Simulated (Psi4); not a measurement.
# CsCl (SMILES [Cl][Cs]): B97-D3(BJ)/def2-QZVP (Cholesky decomposition, core potential)

What is the vertical ionisation energy of CsCl at B97-D3(BJ)/def2-QZVP (Cholesky decomposition, core potential)? 

The calculation is run with Psi4 1.11.

3 further runs of the same task are left out: 1 that didn't finish, 2 set aside as unsound or not needed.

### Step 1. The molecule

The species is CsCl (2 atoms), meant as a singlet with charge 0. SMILES: `[Cl][Cs]`. The bond length is the measured one.

Bond lengths: Cl1–Cs2 2.906 Å.

### Step 2. A single-point energy at B97-D3(BJ)/def2-QZVP (Cholesky decomposition, core potential)

The input, input.inp:

```
memory 1600 MB

molecule system {
  0 1
  Cl
  Cs 1 R2

  R2 = 2.906272
  symmetry c1
}

set basis def2-QZVP
set scf_type cd

result, w = energy("b97-d3bj", return_wfn=True)
```

Command:

```sh
psi4 -n 1 input.inp input.out
```

input.out:

```text
Psi4 1.11 release

   => Loading Basis Set <=

    Name: DEF2-QZVP
    Role: ORBITAL
    Keyword: BASIS

    !!!  WARNING: ECP capability is in beta. Please check occupations closely.  !!!

   => B97-D3BJ: Empirical Dispersion <=

        s6 =       1.000000
        s8 =       2.260900
        a1 =       0.554500
        a2 =       3.229700

         ---------------------------------------------------------
                                   SCF
                              RKS Reference
                        1 Threads,   1525 MiB Core
         ---------------------------------------------------------

  ==> Geometry <==

    Molecular point group: c1
    Full point group: C_inf_v

    Geometry (in Angstrom), charge = 0, multiplicity = 1:

       Center              X                  Y                   Z               Mass
    ------------   -----------------  -----------------  -----------------  -----------------
         CL           0.000000000000     0.000000000000    -2.300884548728    34.968852682000
         CS           0.000000000000     0.000000000000     0.605387451272   132.905451961000

  Running in c1 symmetry.

  Rotational constants: A = ************  B =      0.07209  C =      0.07209 [cm^-1]
  Rotational constants: A = ************  B =   2161.24863  C =   2161.24863 [MHz]
  Nuclear repulsion =   27.858408721726676

  Charge       = 0
  Multiplicity = 1
  Electrons    = 26
  Nalpha       = 13
  Nbeta        = 13

  ==> Algorithm <==

  SCF Algorithm Type is CD.
  DIIS enabled.
  MOM disabled.
  Fractional occupation disabled.
  Guess Type is SAD.
  Energy threshold   = 1.00e-06
  Density threshold  = 1.00e-06
  Integral threshold = 1.00e-12

  ==> Primary Basis <==

  Basis Set: DEF2-QZVP
    Blend: DEF2-QZVP
    Number of shells: 38
    Number of basis functions: 118
    Number of Cartesian functions: 141
    Spherical Harmonics?: true
    Max angular momentum: 4

  Core potential: DEF2-QZVP
    Number of shells: 4
    Number of ECP primitives: 10
    Number of ECP core electrons: 46
    Max angular momentum: 3

  ==> DFT Potential <==

   => LibXC <=

    Version 7.1.2

   => Composite Functional: B97-D3BJ <=

    B97-D3BJ GGA Exchange-Correlation Functional

    Deriv               =              1
    GGA                 =           TRUE
    Meta                =          FALSE

    Exchange Hybrid     =          FALSE
    MP2 Hybrid          =          FALSE

   => Exchange-Correlation Functionals <=

    1.0000       Becke 97-D

   => LibXC Density Thresholds  <==

    XC_GGA_XC_B97_D:  1.00E-14

   => Molecular Quadrature <=

    Radial Scheme          =       TREUTLER
    Pruning Scheme         =           NONE
    Nuclear Scheme         =       TREUTLER

    Blocking Scheme        =         OCTREE
    BS radius alpha        =              1
    Pruning alpha          =              1
    Radial Points          =             75
    Spherical Points       =            302
    Total Points           =          43735
    Total Blocks           =            462
    Max Points             =            253
    Max Functions          =            118
    Weights Tolerance      =       1.00E-15

  ==> Integral Setup <==

  ==> CDJK: Cholesky-decomposed J/K Matrices <==

    J tasked:                     Yes
    K tasked:                      No
    wK tasked:                     No
    Integrals threads:              1
    Memory [MiB]:                1029
    Algorithm:                   Core
    Integral Cache:              NONE
    Schwarz Cutoff:             1E-12
    Cholesky tolerance:      1.00E-04
    No. Cholesky vectors:         542

  Cached 100.0% of DFT collocation blocks in 0.112 [GiB].

  Minimum eigenvalue in the overlap matrix is 1.4526491938E-03.
  Reciprocal condition number of the overlap matrix is 2.9674499260E-04.
    Using symmetric orthogonalization.

  ==> Pre-Iterations <==

  SCF Guess: Superposition of Atomic Densities via on-the-fly atomic UHF (no occupation information).

   -------------------------
    Irrep   Nso     Nmo
   -------------------------
     A        118     118
   -------------------------
    Total     118     118
   -------------------------

  ==> Iterations <==

                        Total Energy        Delta E     RMS |[F,P]|

   @RKS iter SAD:  -479.98391287722131   -4.79984e+02   0.00000e+00
   @RKS iter   1:  -480.41055229720081   -4.26639e-01   4.74239e-03 ADIIS/DIIS
   @RKS iter   2:  -478.60370903452468    1.80684e+00   1.24769e-02 ADIIS/DIIS
   @RKS iter   3:  -480.52303187116939   -1.91932e+00   1.36007e-03 ADIIS/DIIS
   @RKS iter   4:  -480.54124426619120   -1.82124e-02   7.22556e-04 ADIIS/DIIS
   @RKS iter   5:  -480.54440638447323   -3.16212e-03   2.62665e-04 ADIIS/DIIS
   @RKS iter   6:  -480.54486816424316   -4.61780e-04   5.59747e-05 DIIS
   @RKS iter   7:  -480.54489524133822   -2.70771e-05   1.62611e-05 DIIS
   @RKS iter   8:  -480.54489755470382   -2.31337e-06   1.90814e-06 DIIS
   @RKS iter   9:  -480.54489758131751   -2.66137e-08   2.16709e-07 DIIS
  Energy and wave function converged.

  ==> Post-Iterations <==

   Electrons on quadrature grid:
      Ntotal   =   26.0000016269 ; deviation = 1.627e-06

    Orbital Energies [Eh]
    ---------------------

    Doubly Occupied:

       1A   -100.499636     2A     -9.083867     3A     -6.913405
       4A     -6.913325     5A     -6.913325     6A     -0.987360
       7A     -0.604360     8A     -0.494706     9A     -0.494706
      10A     -0.482377    11A     -0.178362    12A     -0.175685
      13A     -0.175685

    Virtual:

      14A     -0.054651    15A     -0.010444    16A     -0.010444
      17A     -0.007629    18A      0.004757    19A      0.004768
      20A      0.013490    21A      0.023511    22A      0.023511
      23A      0.031113    24A      0.031448    25A      0.031448
      26A      0.035014    27A      0.035101    28A      0.035543
      29A      0.052586    30A      0.052586    31A      0.077424
      32A      0.096480    33A      0.135218    34A      0.135218
      35A      0.137111    36A      0.137115    37A      0.143938
      38A      0.256123    39A      0.256123    40A      0.271142
      41A      0.289082    42A      0.289084    43A      0.302740
      44A      0.387756    45A      0.387764    46A      0.403410
      47A      0.415505    48A      0.415505    49A      0.496888
      50A      0.615580    51A      0.623515    52A      0.623525
      53A      0.642346    54A      0.642346    55A      0.663082
      56A      0.900713    57A      0.900713    58A      0.904677
      59A      0.904677    60A      0.908405    61A      0.908406
      62A      0.945461    63A      1.159105    64A      1.159107
      65A      1.186258    66A      1.186356    67A      1.224284
      68A      1.243541    69A      1.243542    70A      1.300380
      71A      1.356049    72A      1.356069    73A      1.359663
      74A      1.359663    75A      1.402940    76A      1.402940
      77A      1.560544    78A      2.173700    79A      3.223766
      80A      3.224749    81A      3.267166    82A      3.267166
      83A      3.375712    84A      3.605821    85A      3.605821
      86A      3.607468    87A      3.607832    88A      3.610800
      89A      3.611378    90A      3.611378    91A      3.614267
      92A      3.617306    93A      3.912460    94A      3.912460
      95A      3.922716    96A      3.923811    97A      3.923811
      98A      3.923828    99A      3.926720   100A      3.943298
     101A      3.943298   102A      4.000123   103A      8.206497
     104A      8.591172   105A      8.591172   106A      9.732692
     107A     10.530651   108A     10.530759   109A     10.562064
     110A     10.562064   111A     10.661228   112A     19.970064
     113A     28.299688   114A     41.407262   115A     41.407262
     116A     41.411005   117A     97.619948   118A    524.445840

    Final Occupation by Irrep:
              A
    DOCC [    13 ]
    NA   [    13 ]
    NB   [    13 ]

  @RKS Final Energy:  -480.54489758131751

   => Energetics <=

    Nuclear Repulsion Energy =             27.8584087217266756
    One-Electron Energy =                -727.0980855579568924
    Two-Electron Energy =                 250.3253693378937044
    DFT Exchange-Correlation Energy =     -31.6291837610461926
    Empirical Dispersion Energy =          -0.0014063219347153
    VV10 Nonlocal Energy =                  0.0000000000000000
    Total Energy =                       -480.5448975813175139

Computation Completed

Properties will be evaluated at   0.000000,   0.000000,   0.000000 [a0]

Properties computed using the SCF density matrix

 Multipole Moments:

 ------------------------------------------------------------------------------------
     Multipole            Electronic (a.u.)      Nuclear  (a.u.)        Total (a.u.)
 ------------------------------------------------------------------------------------

 L = 1.  Multiply by 2.5417464519 to convert [e a0] to [Debye]
 Dipole X            :         -0.0000001            0.0000000           -0.0000001
 Dipole Y            :          0.0000000            0.0000000            0.0000000
 Dipole Z            :         67.5094012          -63.6205596            3.8888416
 Magnitude           :                                                    3.8888416

 ------------------------------------------------------------------------------------

	total time  =         11 seconds =       0.18 minutes

    Psi4 run time: 0:00:10.95
```

Wall time 13 s (1 thread of Intel Xeon Platinum 8375C at 2.90GHz (Ice Lake), shared host); peak memory 0.47 GiB.

(Part 1 of 2 ends here.)
